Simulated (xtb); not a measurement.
# GFN2-xTB run of InBr2 (SMILES [Br][In][Br])

Aim: the energy change on altering one bond length of InBr2 at GFN2-xTB, from 2 runs. 

The calculation is run with xtb 6.7.1.

4 further runs of the same task are left out: 1 that didn't finish, 3 set aside as unsound or not needed.

## (1) The system as given

The species is InBr2 (3 atoms), meant as a doublet with charge 0. SMILES: `[Br][In][Br]`. Geometry: optimised at GFN2-xTB.

Bond lengths: Br1–In2 2.633 Å, In2–Br3 2.633 Å. Angles: Br1–In2–Br3 114.8°.

## (2) Energy and forces at GFN2-xTB

mol.xyz

```xyz
3
start
Br     0.334868     2.181575     0.411318
In    -0.835270    -0.011649    -0.455745
Br     0.489401    -2.234826     0.031228
```

Run with:

```sh
$ xtb mol.xyz --grad --gfn 2 --chrg 0 -u 1 --json > out.txt 2> xtb.err
```

The log of the run:

```text
* xtb version 6.7.1
[...]
          :  # basis functions                  30          :
[...]
          :  # electrons                        17          :
[...]
          :  Hamiltonian                  GFN2-xTB          :
[...]
          :  net charge                          0          :
          :  unpaired electrons                  1          :
[...]
   *** convergence criteria satisfied after 14 iterations ***
[...]
         ::                     SUMMARY                     ::
         :::::::::::::::::::::::::::::::::::::::::::::::::::::
         :: total energy              -9.501044950077 Eh    ::
         :: gradient norm              0.000081028067 Eh/a0 ::
         :: HOMO-LUMO gap              5.472151006014 eV    ::
         ::.................................................::
         :: SCC energy                -9.503403099123 Eh    ::
         :: -> isotropic ES            0.013673244551 Eh    ::
         :: -> anisotropic ES          0.004044842117 Eh    ::
         :: -> anisotropic XC         -0.003423793810 Eh    ::
         :: -> dispersion             -0.002333468258 Eh    ::
         :: repulsion energy           0.002358149047 Eh    ::
         :: add. restraining           0.000000000000 Eh    ::
         :: total charge               0.000000000013 e     ::
         :::::::::::::::::::::::::::::::::::::::::::::::::::::
[...]
         9        1.0002           -0.4112477             -11.1906 (HOMO)
        10                         -0.2101498              -5.7185 (LUMO)
[...]
     #   Z          covCN         q      C6AA      α(0)
     1  35          0.796    -0.186   189.827    22.213
     2  49          1.593     0.373   367.597    43.255
     3  35          0.796    -0.186   189.829    22.213
[...]
     #   Z sym  total        # sym  WBO       # sym  WBO       # sym  WBO
 ---------------------------------------------------------------------------
     1  35      1.150 --     2      0.871     3      0.278
     2  49      1.742 --     1      0.871     3      0.871
     3  35      1.149 --     2      0.871     1      0.278
 ---------------------------------------------------------------------------
[...]
molecular dipole:
                 x           y           z       tot (Debye)
 q only:       -0.879       0.011      -0.477
   full:       -1.577       0.019      -0.856       4.560
molecular quadrupole (traceless):
[...]
          | TOTAL ENERGY               -9.501044950077 Eh   |
          | GRADIENT NORM               0.000081028067 Eh/α |
          | HOMO-LUMO GAP               5.472151006014 eV   |
           -------------------------------------------------
[...]
```

Standard error:

```text
normal termination of xtb
```

It took 0.026 s on 1 thread of Arm Neoverse V1, shared host.

## (3) The distorted shape: a single-point energy at GFN2-xTB

struc.tmol

```
$coord
      0.411722189677      3.708190677092      0.613456122659  br
     -1.578431540116     -0.022013419626     -0.861233232668  in
      0.924833855118     -4.223209076193      0.059012367420  br
$end
```

Run with:

```sh
$ xtb struc.tmol --sp -u 1 --gfn2 --norestart > struc.out 2> xtb.err
```

The log of the run:

```text
* xtb version 6.7.1
[...]
          :  # basis functions                  30          :
[...]
          :  # electrons                        17          :
[...]
          :  Hamiltonian                  GFN2-xTB          :
[...]
          :  net charge                          0          :
          :  unpaired electrons                  1          :
[...]
   *** convergence criteria satisfied after 16 iterations ***
[...]
         ::                     SUMMARY                     ::
         :::::::::::::::::::::::::::::::::::::::::::::::::::::
         :: total energy              -9.491415700084 Eh    ::
         :: gradient norm              0.069506453347 Eh/a0 ::
         :: HOMO-LUMO gap              5.473696196683 eV    ::
         ::.................................................::
         :: SCC energy                -9.501099895930 Eh    ::
         :: -> isotropic ES            0.012563394905 Eh    ::
         :: -> anisotropic ES          0.003955716684 Eh    ::
         :: -> anisotropic XC         -0.007107123825 Eh    ::
         :: -> dispersion             -0.002413132465 Eh    ::
         :: repulsion energy           0.009684195847 Eh    ::
         :: add. restraining           0.000000000000 Eh    ::
         :: total charge               0.000000000109 e     ::
         :::::::::::::::::::::::::::::::::::::::::::::::::::::
[...]
         9        1.0000           -0.4035906             -10.9823 (HOMO)
        10                         -0.2024360              -5.5086 (LUMO)
[...]
     #   Z          covCN         q      C6AA      α(0)
     1  35          0.815    -0.134   188.432    22.132
     2  49          1.612     0.326   368.961    43.235
     3  35          0.796    -0.192   189.985    22.222
[...]
     #   Z sym  total        # sym  WBO       # sym  WBO       # sym  WBO
 ---------------------------------------------------------------------------
     1  35      1.326 --     2      1.085     3      0.241
     2  49      1.976 --     1      1.085     3      0.891
     3  35      1.132 --     2      0.891     1      0.241
 ---------------------------------------------------------------------------
[...]
molecular dipole:
                 x           y           z       tot (Debye)
 q only:       -0.748       0.305      -0.375
   full:       -1.507       0.126      -0.807       4.358
molecular quadrupole (traceless):
[...]
          | TOTAL ENERGY               -9.491415700084 Eh   |
          | GRADIENT NORM               0.069506453347 Eh/α |
          | HOMO-LUMO GAP               5.473696196683 eV   |
           -------------------------------------------------
[...]
```

Standard error:

```text
normal termination of xtb
```

Wall time 0.028 s (1 thread of Arm Neoverse V1, shared host).

## (4) Results

At GFN2-xTB:

| quantity | value |
| --- | --- |
| first shape: total energy | -9.50104 Eh |
| first shape: dipole moment | 4.56 D |
| first shape: HOMO energy (partly filled) | -11.19 eV |
| first shape: LUMO energy | -5.72 eV |
| first shape: dispersion energy | -6.13 kJ/mol |
| first shape: largest force on an atom | 0.003 eV/Å |
| first shape: mean polarisability (D4 model) | 87.7 bohr³ |
| distorted shape: total energy | -9.49142 Eh |
| distorted shape: dipole moment | 4.36 D |
| distorted shape: HOMO energy (partly filled) | -10.98 eV |
| distorted shape: LUMO energy | -5.51 eV |
| distorted shape: dispersion energy | -6.34 kJ/mol |
| distorted shape: mean polarisability (D4 model) | 87.6 bohr³ |
| energy change with the Br1–In2 bond shortened from 2.633 to 2.369 Å | 0.262 eV |

In words: With the Br1–In2 bond shortened from 2.633 to 2.369 Å the energy rises by 0.26 eV (6.0 kcal/mol). Mulliken charges (first shape) run from -0.19 on Br3 to +0.37 on In2. Mulliken charges (distorted shape) run from -0.19 on Br3 to +0.33 on In2.
